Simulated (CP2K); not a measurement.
**C2H4BCl (SMILES C=CBCl): GFN2-xTB**

Aim: the vertical ionisation energy of C2H4BCl at GFN2-xTB, from 2 runs. 

The calculation is run with CP2K 2026.2.

2 further runs of the same task are left out: 1 that didn't finish, 1 set aside as unsound or not needed. Runs told in other sessions of the task aren't counted.

## (1) The molecule

C2H4BCl: 8 atoms, total charge 0, spin state singlet. SMILES: `C=CBCl`. The shape is that of a PBE0-D4/def2-TZVP optimisation. This is one conformer, not always the lowest.

Bond lengths: C1–C2 1.337 Å, C2–B3 1.531 Å, B3–Cl4 1.750 Å, C1–H5 1.086 Å, C1–H6 1.086 Å, C2–H7 1.088 Å, B3–H8 1.194 Å. Angles: C1–C2–B3 119.9°, C2–B3–Cl4 121.0°, C1–C2–H7 118.9°, B3–C2–H7 121.2°, C2–C1–H5 120.8°, C2–C1–H6 122.7°, C2–B3–H8 121.9°, Cl4–B3–H8 117.1°, H5–C1–H6 116.4°.

## (2) The energy at GFN2-xTB

molecule.xyz reads:

```xyz
8

C      0.357400     1.219900    -0.260000
C      0.353800     0.057700     0.401100
B     -0.528600    -1.094400    -0.086400
Cl    -0.555100    -2.627600     0.756600
H     -0.259700     1.360400    -1.142800
H      0.965100     2.067000     0.044900
H      0.984000    -0.048700     1.281300
H     -1.225000    -0.991500    -1.050400
```

run.inp reads:

```
&GLOBAL
   PROJECT_NAME run
   RUN_TYPE ENERGY
   PRINT_LEVEL MEDIUM
&END

&FORCE_EVAL
   METHOD Quickstep
   &DFT
      &QS
         METHOD XTB
         EPS_DEFAULT 1.0E-10
         &XTB
            GFN_TYPE TBLITE
            &TBLITE
               METHOD GFN2
            &END
            CHECK_ATOMIC_CHARGES F
         &END
      &END
      &POISSON
         PERIODIC NONE
         POISSON_SOLVER ANALYTIC
      &END
      &SCF
         SCF_GUESS ATOMIC
         EPS_SCF 1.0E-07
         MAX_SCF 150
         ADDED_MOS 2
         &DIAGONALIZATION
            ALGORITHM STANDARD
         &END
         &MIXING
            METHOD DIRECT_P_MIXING
            ALPHA 0.4
         &END
         &SMEAR ON
            METHOD FERMI_DIRAC
            ELECTRONIC_TEMPERATURE [K] 300
         &END
      &END
      &PRINT
         &MOMENTS
            PERIODIC F
            REFERENCE COM
            MAX_MOMENT 1
         &END
         &MO ON
            ENERGIES T
            OCCUPATION_NUMBERS T
            NDIGITS 6
            &EACH
               QS_SCF 0
            &END
            ADD_LAST NUMERIC
         &END
         &HIRSHFELD OFF
         &END
      &END
   &END
   &SUBSYS
      &CELL
         ABC 18.2 20.7 18.4
         PERIODIC NONE
      &END
      &TOPOLOGY
         COORD_FILE_NAME molecule.xyz
         COORD_FILE_FORMAT XYZ
         &CENTER_COORDINATES
         &END
      &END
   &END
&END
```

Command:

```console
$ OMP_NUM_THREADS=1 cp2k.psmp run.inp > run.out
```

The program printed:

```text
CP2K| version string:                                       CP2K version 2026.2
[...]
 GLOBAL| Method name                                                        CP2K
[...]
 GLOBAL| Run type                                                         ENERGY
[...]
                             - Atoms:                                          8
[...]
                             - Spherical basis functions:                     25
[...]
 Number of electrons:                                                         22
[...]
  *** SCF run converged in    20 steps ***
[...]
  Fermi energy:                                                -0.32648040532885
[...]
 TB_DIPOLE| Moment [Debye]          0.41281440       2.10027706      -0.66564762
 TB_DIPOLE| Derivative [a.u.]       0.00000000       0.00000000       0.00000000
[...]
 ENERGY| Total FORCE_EVAL ( QS ) energy [hartree]            -12.091181560611551
[...]
```

It took 0.28 s on 1 thread of Arm Neoverse V1, shared host.

## (3) The doublet cation, same level

molecule.xyz is that of step 2.

job.inp reads:

```
&FORCE_EVAL
 METHOD Quickstep
 &DFT
  CHARGE 1
  MULTIPLICITY 2
  LSD T
  &QS
   METHOD XTB
   EPS_DEFAULT 1.0E-10
   &XTB
    GFN_TYPE TBLITE
    &TBLITE
     METHOD GFN2
    &END TBLITE
    CHECK_ATOMIC_CHARGES F
   &END XTB
  &END QS
  &POISSON
   PERIODIC NONE
   POISSON_SOLVER ANALYTIC
  &END POISSON
  &SCF
   SCF_GUESS ATOMIC
   EPS_SCF 1.0E-07
   MAX_SCF 150
   ADDED_MOS 2
   &DIAGONALIZATION
    ALGORITHM STANDARD
   &END DIAGONALIZATION
   &MIXING
    METHOD DIRECT_P_MIXING
    ALPHA 0.4
   &END MIXING
   &SMEAR ON
    METHOD FERMI_DIRAC
    ELECTRONIC_TEMPERATURE [K] 300
    FIXED_MAGNETIC_MOMENT 1.0
   &END SMEAR
  &END SCF
  &PRINT
   &MOMENTS
    PERIODIC F
    REFERENCE COM
    MAX_MOMENT 1
   &END MOMENTS
   &MO ON
    ENERGIES T
    OCCUPATION_NUMBERS T
    NDIGITS 6
    &EACH
     QS_SCF 0
    &END EACH
    ADD_LAST NUMERIC
   &END MO
   &HIRSHFELD OFF
   &END HIRSHFELD
  &END PRINT
 &END DFT
 &SUBSYS
  &CELL
   ABC 18.2 20.7 18.4
   PERIODIC NONE
  &END CELL
  &TOPOLOGY
   COORD_FILE_NAME molecule.xyz
   COORD_FILE_FORMAT XYZ
   &CENTER_COORDINATES
   &END CENTER_COORDINATES
  &END TOPOLOGY
 &END SUBSYS
&END FORCE_EVAL

&GLOBAL
 PROJECT_NAME job
 RUN_TYPE ENERGY
 PRINT_LEVEL MEDIUM
&END GLOBAL
```

Command:

```console
$ OMP_NUM_THREADS=1 cp2k.psmp -i job.inp > job.out 2>&1
```

The program printed:

```text
CP2K| version string:                                       CP2K version 2026.2
[...]
 GLOBAL| Method name                                                        CP2K
[...]
 GLOBAL| Run type                                                         ENERGY
[...]
                             - Atoms:                                          8
[...]
                             - Spherical basis functions:                     25
[...]
 Number of electrons:                                                         11
[...]
  *** SCF run converged in    26 steps ***
[...]
  Fermi energy:                                                -0.59354986218297
[...]
 TB_DIPOLE| Moment [Debye]          0.46994509       3.78899324      -1.55814131
 TB_DIPOLE| Derivative [a.u.]       0.00000000       0.00000000       0.00000000
[...]
 ENERGY| Total FORCE_EVAL ( QS ) energy [hartree]            -11.576783094706771
[...]
```

Wall time 0.32 s (1 thread of Arm Neoverse V1, shared host).

## (4) Results

At GFN2-xTB:

| quantity | value |
| --- | --- |
| singlet C2H4BCl: total energy | -12.09118 Eh |
| singlet C2H4BCl: dipole moment (from atomic charges alone) | 2.24 D |
| singlet C2H4BCl: HOMO energy | -11.01 eV |
| singlet C2H4BCl: LUMO energy | -7.99 eV |
| singlet C2H4BCl: HOMO–LUMO gap | 3.02 eV |
| singlet C2H4BCl: dispersion energy | -9.97 kJ/mol |
| doublet cation: total energy | -11.57678 Eh |
| doublet cation: HOMO energy (highest over α and β) | -17.25 eV |
| doublet cation: LUMO energy (lowest over α and β) | -16.97 eV |
| doublet cation: dispersion energy | -7.94 kJ/mol |
| vertical ionisation energy (to the doublet cation) | 13.997 eV |

In words: Removing an electron at fixed nuclei costs 14.00 eV (323 kcal/mol). xTB total energies overstate such differences by several eV unless an empirical shift is taken off; none is applied here. The dipole (singlet C2H4BCl) comes from point charges on the atoms alone, without atomic dipoles, so it is partial.
